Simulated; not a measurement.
# SrMgGa3: one candidate of a structure search, part 2 of 2

Where does this trial cell of SrMgGa3 go when cell and atoms are let free?

DFT PBE, scalar-relativistic, plane waves, PAW. The steps go on from the part before.

### Step 4. Relaxation on the finer mesh

The end of the coarse run is made exact in the group found at a tolerance of 0.06 Å and reduced to its primitive cell.

File input.yaml:

```yaml
crystal:
  lattice:
    - [6.0867163578, 0.0, 0.0]
    - [-3.0433581789, 5.2712509915, 0.0]
    - [0.0, 0.0, 6.8660633232]
  atoms:
    - { symbol: Sr, position: [0.0, 0.0, 0.5] }
    - { symbol: Mg, position: [0.0, 0.0, 0.0] }
    - { symbol: Ga, position: [0.5, 0.0, 0.5] }
    - { symbol: Ga, position: [0.0, 0.5, 0.5] }
    - { symbol: Ga, position: [0.5, 0.5, 0.5] }
basis:
  ecutwfc: 420
kpoints:
  mp_grid: { grid: [6, 6, 6] }
hamiltonian:
  xc: pbe
scf:
  occupations: { method: gaussian, width: 0.1 }
output:
  forces: true
  stress: true
  eigenvalues: true
  write_density: true
  write_potential: true
  elf: true
  volumetric_format: npy
relax:
  adjacent_minimum: "off"
  f_tol: 0.01
  max_steps: 80
  cell: { stress_tol: 0.05 }
```

Started as:

```sh
dft run input.yaml --threads 1 --pin off --max-ram 2560MiB --backend cpu --events-out ev --progress --plain --runs-dir out
```

Standard output:

```text
Warning: RAYON_NUM_THREADS=1 ignored (pool sized by the plan → 1); use --threads N
[... 10 set-up lines as earlier in the session ...]
Crystal: 5 atoms, lattice volume = 220.295 Å³
Basis set: ecut = 420 eV, 4265 PW (Γ), exchange–correlation on 90×90×96 points (8 copies of the dense FFT grid, shifted against one another)
Bands: 36, of which v1, the nominal top of the filled ones, is band 30 counted from 1 (29 counted from 0)
[... 1 set-up line as earlier in the session ...]
Space group: P6/mmm (ITA 191), of the structure as read, at distance tolerance 6.0e-5 Å
k-points: 28 of 216
[... 10 set-up lines as earlier in the session ...]
SCF iter   1: F=—  HF=-16814.458267 eV  |F-HF|=—  |Δ(HF+E_count)|=         —  Δρ=2.10e-3  dr2=3.19e-2  ethr=1.77e-3  ⟨swp⟩=8.7  Hψ=4978  notcnv=0
preconditioner: auto → LDOS  [metal: Δε(μ)=0.013 eV  Ē_g=13.631 eV  σ=0.100 eV  W_gap=0.07  n_scr=40 (ndim 8)  ℏωp=17.5 eV  f_vac=0.218  D(μ)=4.38/eV (n_scr^D=22)  β→1.0]
SCF iter   2: F=—  HF=-16814.454156 eV  |F-HF|=—  |Δ(HF+E_count)|=   4.11e-3  Δρ=9.40e-4  dr2=1.47e-3  ethr=5.40e-5  ⟨swp⟩=2.1  Hψ=2152  notcnv=0  defer=19
SCF iter   3: F=—  HF=-16814.455045 eV  |F-HF|=—  |Δ(HF+E_count)|=   8.89e-4  Δρ=8.74e-4  dr2=1.45e-3  ethr=2.49e-6  ⟨swp⟩=2.0  Hψ=1803  notcnv=0  defer=19
SCF iter   4: F=—  HF=-16814.453961 eV  |F-HF|=—  |Δ(HF+E_count)|=   1.08e-3  Δρ=2.55e-4  dr2=1.32e-4  ethr=2.46e-6  ⟨swp⟩=2.0  Hψ=1578  notcnv=0  defer=19
SCF iter   5: F=—  HF=-16814.453913 eV  |F-HF|=—  |Δ(HF+E_count)|=   4.83e-5  Δρ=9.48e-5  dr2=3.15e-5  ethr=2.24e-7  ⟨swp⟩=2.0  Hψ=1784  notcnv=0  defer=19
SCF iter   6: F=—  HF=-16814.453973 eV  |F-HF|=—  |Δ(HF+E_count)|=   6.01e-5  Δρ=2.49e-5  dr2=3.20e-6  ethr=5.35e-8  ⟨swp⟩=2.0  Hψ=1805  notcnv=0  defer=19
SCF iter   7: F=—  HF=-16814.453972 eV  |F-HF|=—  |Δ(HF+E_count)|=   3.99e-7  Δρ=5.61e-6  dr2=1.37e-7  ethr=5.42e-9  ⟨swp⟩=2.0  Hψ=1671  notcnv=0  defer=19
SCF iter   8: F=-16814.453972 eV  HF=-16814.453972 eV  |F-HF|=7.35e-10  |Δ(HF+E_count)|=   1.33e-8  Δρ=1.06e-6  dr2=2.38e-9  ethr=1.69e-10  ⟨swp⟩=15.0  Hψ=9244  notcnv=0
SCF 1 converged in 8 iterations: F = -16814.453972 eV  dr2 = 2.38e-9
relax step   1: F+E_penalty+E_count = -16814.45397224 eV  Δ(F+E_penalty+E_count) = +0.000e0 eV  max|allowed force component| = 3.274e-30 eV/Å  Δτ_max = 0.0000 Å  P = +0.214 GPa  Ω = 220.295 Å³  (8 SCF iters, dr2 threshold 1.00e-7 eV, accepted)
Crystal: 5 atoms, lattice volume = 222.118 Å³
Basis set: ecut = 420 eV, 4325 PW (Γ), exchange–correlation on 90×90×96 points (8 copies of the dense FFT grid, shifted against one another)
[... 2 set-up lines as earlier in the session ...]
iter 1 solved again at ethr=1.19e-6 eV; its pass at ethr=3.10e-3 eV (dr2=7.02e-4 eV) is discarded
SCF iter   1: F=—  HF=-16814.455785 eV  |F-HF|=—  |Δ(HF+E_count)|=         —  Δρ=2.76e-4  dr2=6.35e-4  ethr=1.19e-6  ⟨swp⟩=2.4  Hψ=4824  notcnv=0
preconditioner: auto → LDOS  [metal: Δε(μ)=0.031 eV  Ē_g=13.706 eV  σ=0.100 eV  W_gap=0.17  n_scr=40 (ndim 8)  ℏωp=17.4 eV  f_vac=0.220  D(μ)=4.56/eV (n_scr^D=22)  β→1.0]
SCF iter   2: F=—  HF=-16814.455615 eV  |F-HF|=—  |Δ(HF+E_count)|=   1.70e-4  Δρ=1.87e-4  dr2=9.64e-5  ethr=1.08e-6  ⟨swp⟩=2.0  Hψ=1620  notcnv=0
SCF iter   3: F=—  HF=-16814.455707 eV  |F-HF|=—  |Δ(HF+E_count)|=   9.16e-5  Δρ=1.93e-4  dr2=6.18e-5  ethr=1.63e-7  ⟨swp⟩=2.0  Hψ=1650  notcnv=0
SCF iter   4: F=—  HF=-16814.455654 eV  |F-HF|=—  |Δ(HF+E_count)|=   5.27e-5  Δρ=3.16e-5  dr2=3.69e-6  ethr=1.05e-7  ⟨swp⟩=2.0  Hψ=1619  notcnv=0
SCF iter   5: F=—  HF=-16814.455654 eV  |F-HF|=—  |Δ(HF+E_count)|=   7.02e-7  Δρ=1.14e-5  dr2=5.33e-7  ethr=6.25e-9  ⟨swp⟩=2.0  Hψ=1723  notcnv=0
SCF iter   6: F=-16814.455653 eV  HF=-16814.455653 eV  |F-HF|=2.60e-8  |Δ(HF+E_count)|=   3.25e-8  Δρ=3.40e-6  dr2=2.71e-8  ethr=3.22e-10  ⟨swp⟩=12.0  Hψ=8875  notcnv=0
SCF 2 converged in 6 iterations: F = -16814.455653 eV  dr2 = 2.71e-8
relax step   2: F+E_penalty+E_count = -16814.45565344 eV  Δ(F+E_penalty+E_count) = -1.681e-3 eV  max|allowed force component| = 9.282e-30 eV/Å  Δτ_max = 0.0000 Å  P = +0.069 GPa  Ω = 222.118 Å³  energy of the carried Pulay correction = -1.194e-4 eV  (6 SCF iters, dr2 threshold 1.90e-7 eV, accepted)
Crystal: 5 atoms, lattice volume = 223.053 Å³
Basis set: ecut = 420 eV, 4397 PW (Γ), exchange–correlation on 90×90×96 points (8 copies of the dense FFT grid, shifted against one another)
iter 1 solved again at ethr=3.00e-7 eV; its pass at ethr=3.10e-3 eV (dr2=1.77e-4 eV) is discarded
SCF iter   1: F=—  HF=-16814.455840 eV  |F-HF|=—  |Δ(HF+E_count)|=         —  Δρ=1.24e-4  dr2=1.48e-4  ethr=3.00e-7  ⟨swp⟩=2.0  Hψ=4771  notcnv=0
preconditioner: auto → LDOS  [metal: Δε(μ)=0.031 eV  Ē_g=13.701 eV  σ=0.100 eV  W_gap=0.17  n_scr=40 (ndim 8)  ℏωp=17.4 eV  f_vac=0.220  D(μ)=4.58/eV (n_scr^D=22)  β→1.0]
SCF iter   2: F=—  HF=-16814.455802 eV  |F-HF|=—  |Δ(HF+E_count)|=   3.73e-5  Δρ=8.29e-5  dr2=2.04e-5  ethr=2.50e-7  ⟨swp⟩=2.0  Hψ=1620  notcnv=0
SCF iter   3: F=—  HF=-16814.455801 eV  |F-HF|=—  |Δ(HF+E_count)|=   7.64e-7  Δρ=9.20e-5  dr2=1.46e-5  ethr=3.46e-8  ⟨swp⟩=2.0  Hψ=1680  notcnv=0
SCF iter   4: F=—  HF=-16814.455852 eV  |F-HF|=—  |Δ(HF+E_count)|=   5.09e-5  Δρ=1.70e-5  dr2=1.04e-6  ethr=2.48e-8  ⟨swp⟩=2.0  Hψ=1619  notcnv=0
SCF iter   5: F=—  HF=-16814.455852 eV  |F-HF|=—  |Δ(HF+E_count)|=   2.60e-7  Δρ=5.63e-6  dr2=1.18e-7  ethr=1.77e-9  ⟨swp⟩=2.0  Hψ=1737  notcnv=0
SCF iter   6: F=-16814.455852 eV  HF=-16814.455852 eV  |F-HF|=7.37e-9  |Δ(HF+E_count)|=   7.55e-9  Δρ=1.89e-6  dr2=6.49e-9  ethr=2.79e-11  ⟨swp⟩=8.1  Hψ=8040  notcnv=0
SCF 3 converged in 6 iterations: F = -16814.455852 eV  dr2 = 6.49e-9
relax step   3: F+E_penalty+E_count = -16814.45585207 eV  Δ(F+E_penalty+E_count) = -1.986e-4 eV  max|allowed force component| = 1.089e-29 eV/Å  Δτ_max = 0.0000 Å  P = +0.014 GPa  Ω = 223.053 Å³  energy of the carried Pulay correction = -1.815e-4 eV  (6 SCF iters, dr2 threshold 1.64e-8 eV, accepted)
Crystal: 5 atoms, lattice volume = 223.626 Å³
Basis set: ecut = 420 eV, 4445 PW (Γ), exchange–correlation on 90×90×96 points (8 copies of the dense FFT grid, shifted against one another)
iter 1 solved again at ethr=1.33e-7 eV; its pass at ethr=3.10e-3 eV (dr2=7.87e-5 eV) is discarded
SCF iter   1: F=—  HF=-16814.455881 eV  |F-HF|=—  |Δ(HF+E_count)|=         —  Δρ=7.58e-5  dr2=5.51e-5  ethr=1.33e-7  ⟨swp⟩=3.1  Hψ=5525  notcnv=0
preconditioner: auto → LDOS  [metal: Δε(μ)=0.030 eV  Ē_g=13.699 eV  σ=0.100 eV  W_gap=0.17  n_scr=40 (ndim 8)  ℏωp=17.4 eV  f_vac=0.221  D(μ)=4.60/eV (n_scr^D=22)  β→1.0]
SCF iter   2: F=—  HF=-16814.455862 eV  |F-HF|=—  |Δ(HF+E_count)|=   1.88e-5  Δρ=4.34e-5  dr2=5.85e-6  ethr=9.33e-8  ⟨swp⟩=2.0  Hψ=1225  notcnv=0
SCF iter   3: F=—  HF=-16814.455928 eV  |F-HF|=—  |Δ(HF+E_count)|=   6.59e-5  Δρ=4.61e-5  dr2=4.25e-6  ethr=9.92e-9  ⟨swp⟩=2.0  Hψ=1687  notcnv=0
SCF iter   4: F=—  HF=-16814.455925 eV  |F-HF|=—  |Δ(HF+E_count)|=   3.09e-6  Δρ=1.33e-5  dr2=6.39e-7  ethr=7.21e-9  ⟨swp⟩=2.0  Hψ=1619  notcnv=0
SCF iter   5: F=—  HF=-16814.455925 eV  |F-HF|=—  |Δ(HF+E_count)|=   7.28e-8  Δρ=3.56e-6  dr2=5.32e-8  ethr=1.08e-9  ⟨swp⟩=2.0  Hψ=1720  notcnv=0
SCF iter   6: F=-16814.455925 eV  HF=-16814.455925 eV  |F-HF|=1.36e-9  |Δ(HF+E_count)|=   4.18e-9  Δρ=8.90e-7  dr2=1.44e-9  ethr=1.30e-11  ⟨swp⟩=7.5  Hψ=7730  notcnv=0
SCF 4 converged in 6 iterations: F = -16814.455925 eV  dr2 = 1.44e-9
relax step   4: F+E_penalty+E_count = -16814.45592472 eV  Δ(F+E_penalty+E_count) = -7.264e-5 eV  max|allowed force component| = 2.820e-29 eV/Å  Δτ_max = 0.0000 Å  P = -0.002 GPa  Ω = 223.626 Å³  energy of the carried Pulay correction = -2.206e-4 eV  (6 SCF iters, dr2 threshold 7.65e-9 eV, accepted)
Initial wavefunctions: pseudopotential atomic-orbital guess (no wavefunctions were taken with the density)
iter 1 solved again at ethr=3.34e-7 eV; its pass at ethr=3.10e-3 eV (dr2=1.97e-4 eV) is discarded
SCF iter   1: F=—  HF=-16814.441059 eV  |F-HF|=—  |Δ(HF+E_count)|=         —  Δρ=2.52e-4  dr2=3.16e-5  ethr=3.34e-7  ⟨swp⟩=3.2  Hψ=7856  notcnv=0
preconditioner: auto → LDOS  [metal: Δε(μ)=0.030 eV  Ē_g=13.701 eV  σ=0.100 eV  W_gap=0.17  n_scr=40 (ndim 8)  ℏωp=17.4 eV  f_vac=0.221  D(μ)=4.63/eV (n_scr^D=22)  β→1.0]
SCF iter   2: F=—  HF=-16814.456065 eV  |F-HF|=—  |Δ(HF+E_count)|=   1.50e-2  Δρ=3.26e-5  dr2=1.66e-5  ethr=5.35e-8  ⟨swp⟩=3.0  Hψ=1300  notcnv=0
SCF iter   3: F=—  HF=-16814.455961 eV  |F-HF|=—  |Δ(HF+E_count)|=   1.04e-4  Δρ=2.44e-5  dr2=4.58e-6  ethr=2.82e-8  ⟨swp⟩=2.0  Hψ=1104  notcnv=0
SCF iter   4: F=—  HF=-16814.456139 eV  |F-HF|=—  |Δ(HF+E_count)|=   1.78e-4  Δρ=1.29e-5  dr2=2.65e-7  ethr=7.76e-9  ⟨swp⟩=2.6  Hψ=1737  notcnv=0
SCF iter   5: F=—  HF=-16814.456141 eV  |F-HF|=—  |Δ(HF+E_count)|=   1.34e-6  Δρ=4.19e-6  dr2=2.33e-8  ethr=4.50e-10  ⟨swp⟩=2.0  Hψ=1816  notcnv=0
SCF iter   6: F=—  HF=-16814.456144 eV  |F-HF|=—  |Δ(HF+E_count)|=   3.14e-6  Δρ=9.83e-7  dr2=2.67e-9  ethr=3.94e-11  ⟨swp⟩=2.0  Hψ=1846  notcnv=0
SCF iter   7: F=—  HF=-16814.456144 eV  |F-HF|=—  |Δ(HF+E_count)|=   8.34e-8  Δρ=3.96e-7  dr2=1.85e-9  ethr=4.52e-12  ⟨swp⟩=2.0  Hψ=1845  notcnv=0
SCF iter   8: F=-16814.456144 eV  HF=-16814.456144 eV  |F-HF|=7.28e-12  |Δ(HF+E_count)|=   5.88e-9  Δρ=7.29e-8  dr2=3.76e-11  ethr=1.00e-12  ⟨swp⟩=6.4  Hψ=5964  notcnv=0
SCF 5 converged in 8 iterations: F = -16814.456144 eV  dr2 = 3.76e-11
relax step   5: F+E_penalty+E_count = -16814.45614397 eV  Δ(F+E_penalty+E_count) = -2.193e-4 eV  max|allowed force component| = 2.231e-29 eV/Å  Δτ_max = 0.0000 Å  P = -0.003 GPa  Ω = 223.626 Å³  stress off target by 1.80e-2 GPa  SCF on the basis re-selected at this cell (its energy is not comparable with the rows above)  (8 SCF iters)
basis re-selected at this cell: Δ(F+E_penalty+E_count) = -2.193e-4 eV, ΔP = -0.001 GPa vs the last step (what re-selecting the basis moved, of the pressure what is left beyond the Pulay correction that the steps carried, after the strain that the cell walked since its last selection, with what the two solves' SCF thresholds leave and, on support functions, any second-order correction that the steps lacked; it is no measure of the basis error at this ecutwfc). This SCF's stress stands 1.80e-2 GPa from its target on what of the cell is left free (relax.cell.stress_tol is 5.00e-2 GPa) and its largest allowed force component is 2.23e-29 eV/Å (relax.f_tol is 1.00e-2 eV/Å): within both
SCF converged after 8 iterations
Free energy (F): -16814.456144 eV
Harris-Foulkes:  -16814.456144 eV  (|F-HF|=7.28e-12)
Internal energy: -16814.433050 eV  (E = F + TS)
E sigma→0 (E₀):  -16814.444597 eV
Entropy (-TS):   -0.023094 eV (-4.619 meV/atom)
Fermi energy:    2.506903 eV
--- Per-component energies (eV) ---
  E_band       = -921.031649
  E_kinetic    = 659.027996
  E_local      = -11374.869535  (includes V_loc(G=0)·N_el)
  E_nonlocal   = 1562.792544
  E_hartree    = 4939.820525
  E_xc         = -404.720478
  E_vxc        = -365.776073  (∫ρ·V_xc dr)
  E_paw        = -8941.138546  (= ΣΔE_a)
  E_vpaw       = -1281.847687  (= ΣTr[D̂ρ^β])
  E_aug_tail   = -0.000345  (compensation charges beyond the density's cutoff)
  E_ewald      = -3255.345211
  E_smearing   = -0.023094  (= −TS)
  E_closure    = -0.000000  (closes the sum)
  Σ components = -16814.456144   (vs F -16814.456144, Δ=0.00e0)
--- Forces (eV/Å), atoms counted from 1 ---
  atom   1  Sr     0.00000000     0.00000000     0.00000000
  atom   2  Mg     0.00000000    -0.00000000     0.00000000
  atom   3  Ga    -0.00000000     0.00000000     0.00000000
  atom   4  Ga     0.00000000     0.00000000     0.00000000
  atom   5  Ga    -0.00000000     0.00000000     0.00000000
  max |Σ_I F_I| component: 5.67e-29 eV/Å
--- Stress (GPa, compression-positive) ---
       -0.013172      -0.000000       0.000000
        0.000000      -0.013172       0.000000
        0.000000       0.000000       0.017999
  P = ⅓ Tr σ = -0.0028 GPa (-0.028 kbar)
--- Band table (eV; the first three rows and the last of 28) ---
  k-point 0: bands = ["-74.0399", "-40.8046", "-40.8046", "-40.8033", "-32.7828", "-14.9184", "-14.9184", "-14.9157", "-12.3256", "-12.3060", "-12.3060", "-12.2778", "-12.2675", "-12.2541", "-12.2541", "-12.2124", "-12.2124", "-12.2072", "-12.1779", "-12.1779", "-12.1398", "-12.1398", "-12.0783", "-5.0347", "-1.3002", "-1.3002", "0.6449", "0.6725", "1.6053", "2.2573", "2.2573", "5.1527", "5.1527", "5.4697", "5.4697", "5.8821"]
  k-point 1: bands = ["-74.0399", "-40.8046", "-40.8046", "-40.8033", "-32.7828", "-14.9184", "-14.9184", "-14.9159", "-12.3255", "-12.3060", "-12.3060", "-12.2778", "-12.2675", "-12.2541", "-12.2541", "-12.2124", "-12.2124", "-12.2071", "-12.1779", "-12.1779", "-12.1397", "-12.1397", "-12.0783", "-5.0303", "-1.2982", "-1.2982", "0.5325", "0.6472", "1.8677", "2.2737", "2.2737", "4.8474", "4.8474", "5.1542", "5.3872", "5.3872"]
  k-point 2: bands = ["-74.0399", "-40.8046", "-40.8046", "-40.8033", "-32.7828", "-14.9184", "-14.9184", "-14.9165", "-12.3255", "-12.3060", "-12.3060", "-12.2778", "-12.2675", "-12.2541", "-12.2541", "-12.2124", "-12.2124", "-12.2072", "-12.1779", "-12.1779", "-12.1397", "-12.1397", "-12.0783", "-5.0213", "-1.2942", "-1.2942", "0.3387", "0.6517", "2.3089", "2.3089", "2.4495", "4.1454", "4.5015", "4.5015", "5.2425", "5.2425"]
  k-point 27: bands = ["-74.0399", "-40.8046", "-40.8046", "-40.8033", "-32.7824", "-14.9564", "-14.9564", "-14.9189", "-12.2664", "-12.2580", "-12.2580", "-12.2411", "-12.2382", "-12.2382", "-12.2305", "-12.2154", "-12.2154", "-12.2082", "-12.2082", "-12.1860", "-12.1611", "-12.1611", "-12.1546", "-3.5508", "-3.5508", "-1.9743", "1.0828", "2.1447", "2.1447", "2.5142", "2.5142", "2.7120", "3.9407", "5.4997", "6.0450", "6.0450"]
--- Relaxed structure (4 steps of the walk, 4 accepted, 1 SCFs on fresh bases) ---
  F+E_penalty+E_count = -16814.45614397 eV   max|allowed force component| = 2.231e-29 eV/Å   (the final SCF, on the basis selected at the relaxed cell)
  cell:  # Å, volume = 223.6263 Å³
    - [6.117273396695641, 1.1102490449699136e-35, 0.0]
    - [-3.0586366983478204, 5.297714163433146, 0.0]
    - [0.0, 0.0, 6.900435542178164]
  atoms:
    - { symbol: Sr, position: [1.6407839233487567e-37, 3.151747757493432e-38, 0.5] }
    - { symbol: Mg, position: [-2.553310222425793e-37, 8.818947027099548e-37, 0.0] }
    - { symbol: Ga, position: [0.5000000000000001, -6.92611436443887e-36, 0.5] }
    - { symbol: Ga, position: [-5.551115123125783e-17, 0.5, 0.5] }
    - { symbol: Ga, position: [0.5, 0.5, 0.5] }
```

Wall time 67 s (1 thread of Arm Neoverse V1, shared host); peak memory 0.55 GiB.

Step by step:

```
step  E - E(step 1) (eV/cell)  largest force component (eV/Å)  pressure (GPa)  volume (Å³)
   1                   0.0000                          0.0000            0.21       220.29
   2                  -0.0017                          0.0000            0.07       222.12
   3                  -0.0019                          0.0000            0.01       223.05
   4                  -0.0020                          0.0000            0.00       223.63
   5                  -0.0022                          0.0000            0.00       223.63
```

Step 1 is the start. Step 5 repeats the geometry before it on a plane-wave basis chosen anew for that cell, so its energy need not be comparable with the rows above.

|  | before | after | change |
| --- | --- | --- | --- |
| a (Å) | 6.087 | 6.117 | +0.5 % |
| b (Å) | 6.087 | 6.117 | +0.5 % |
| c (Å) | 6.866 | 6.900 | +0.5 % |
| volume (Å³/atom) | 44.06 | 44.73 | +1.5 % |
| shortest distance (Å) | 3.043 | 3.059 | +0.5 % |
| space group (0.01 Å) | P6/mmm | P6/mmm | same |

Forces and stress were held to the start's 24 operations: a distortion of lower symmetry was not tested.

Density in a lattice plane of the grid's cell (edges 6.12 and 6.90 Å, at 0.000 of the third edge), which holds Sr and Mg and Ga.

Ten even steps from ' ' (-0.01 e/Å³) to '@' (41.88 e/Å³):
```
--..                                      ..
                                            
                                            
                                            
                                            
                                            
                                            
                                            
                    ..--..                  
                    ==@@==                  
                    ..--..                  
                                            
                                            
                                            
                                            
                                            
                                            
                                            
--..                                      ..
##==                                      ==
```
Columns run along the first of these edges and rows up along the second, over one cell in 22 and 20 even steps from the bottom left corner. Atoms in the plane (fractional): Sr at (0.00, 0.50), Mg at (1.00, 0.00), Ga at (0.50, 0.50).

ELF in the same plane.

Ten even steps from ' ' (0.00) to '@' (0.86):
```
====--..--%%%%==..          ..==%%%%--..--==
::::..::**%%**--..          ..--**%%**::..::
::::==##%%##==::..          ..::==##%%##==::
%%%%%%##**==::..................::==**##%%%%
::::::::::::::::::----------::::::::::::::::
....      ..::--==++======++==--::..      ..
##**==..  ..--++++==------==++++--..  ..==**
@@@@@@**....--++==----::----==++--....**@@@@
==##@@%%--..--++--::..  ..::--++--..--%%@@##
  --@@@@==..--==--..  --  ..--==--..==@@@@--
==##@@%%--..--++--::..  ..::--++--..--%%@@##
@@@@@@**....--++==----::----==++--....**@@@@
##**==..  ..--++++==------==++++--..  ..==**
....      ..::--==++======++==--::..      ..
::::::::::::::::::----------::::::::::::::::
%%%%%%##**==::..................::==**##%%%%
::::==##%%##==::..          ..::==##%%##==::
::::..::**%%**--..          ..--**%%**::..::
====--..--%%%%==..          ..==%%%%--..--==
::--==..::##%%++::          ::++%%##::..==--
```
Columns run along the first of these edges and rows up along the second, over one cell in 22 and 20 even steps from the bottom left corner. Atoms in the plane (fractional): Sr at (0.00, 0.50), Mg at (1.00, 0.00), Ga at (0.50, 0.50).

Both are smooth fields of the valence electrons: close to the nuclei they are not physical.

Outside the cores ELF peaks at 0.78 beside Mg, off the lines to its neighbours, 1.5 Å from Mg; 0.52 beside Ga, off the lines to its neighbours, 1.4 Å from Ga.

### Step 5. Changing settings: mp_grid.grid [3, 3, 3], chi_scale 0.1

File input.yaml:

```yaml
crystal:
  lattice:
    - [6.1172733967, 0.0, 0.0]
    - [-3.0586366983, 5.2977141634, 0.0]
    - [0.0, 0.0, 6.9004355422]
  atoms:
    - { symbol: Sr, position: [0.0, 0.0, 0.5] }
    - { symbol: Mg, position: [0.0, 0.0, 0.0] }
    - { symbol: Ga, position: [0.5, 0.0, 0.5] }
    - { symbol: Ga, position: [0.0, 0.5, 0.5] }
    - { symbol: Ga, position: [0.5, 0.5, 0.5] }
basis:
  ecutwfc: 420
kpoints:
  mp_grid: { grid: [3, 3, 3] }
hamiltonian:
  xc: pbe
scf:
  occupations: { method: gaussian, width: 0.1 }
  initial_density: { chi_scale: 0.1 }
output:
  forces: true
  eigenvalues: true
  stress: true
```

Started as:

```sh
dft run input.yaml --threads 1 --pin off --max-ram 2560MiB --backend cpu --events-out ev --progress --plain --runs-dir out
```

Standard output, shortened:

```text
Warning: RAYON_NUM_THREADS=1 ignored (pool sized by the plan → 1); use --threads N
[...]
[... 5 set-up lines as earlier in the session ...]
[...]
Crystal: 5 atoms, lattice volume = 223.626 Å³
[...]
  atom   2  Mg     0.00000000     0.00000000     0.00000000
  atom   3  Ga    -0.00000000     0.00000000     0.00000000
  atom   4  Ga    -0.00000000    -0.00000000    -0.00000000
  atom   5  Ga    -0.00000000    -0.00000000     0.00000000
[...]
--- Stress (GPa, compression-positive) ---
       -0.672028      -0.000000      -0.000000
       -0.000000      -0.672028      -0.000000
       -0.000000      -0.000000      -0.264626
  P = ⅓ Tr σ = -0.5362 GPa (-5.362 kbar)
--- Band table (eV; the first three rows and the last of 6) ---
[...]
```

Run time: 3.9 s. Hardware: 1 thread of Arm Neoverse V1, shared host; peak memory 0.41 GiB.

```
    run     ending   energy change  pressure (GPa)  gap (eV)  force (eV/Å)  cycles   time
 step 4  converged               0             0.0      0.00          0.00       -   67 s
variant  converged  +50.2 meV/atom            -0.5      0.00          0.00      10  3.9 s
```

Changing the k-point mesh and start moves the energy by +50.2 meV/atom, and the pressure goes from 0.0 to -0.5 GPa. The energy is not variational in the mesh, so the sign tells nothing. Of the settings changed, the mesh is the one that moves energies this far. The variant is not converged in its settings.

### Step 6. Results

What follows sums up all 2 parts. Changes of volume or cell count from the first structure of part 1.

| quantity | value |
| --- | --- |
| symmetry at the end (tolerance 0.05 Å) | space group P6/mmm (No. 191) |
| conventional cell | a = 6.117 Å, b = 6.117 Å, c = 6.900 Å, α = 90.00°, β = 90.00°, γ = 120.00° |
| volume | 44.73 Å³/atom |
| energy over the elements | +0.53 eV/atom |
| gap on the mesh | none (metal) |

What this shows: The space group P6/mmm (No. 191) is kept, and the volume per atom grows by 89.8 % from the first guess. The formation energy is positive, so the separate elements lie lower. No finished test with a distortion of lower symmetry is shown, so the end may be a saddle point.
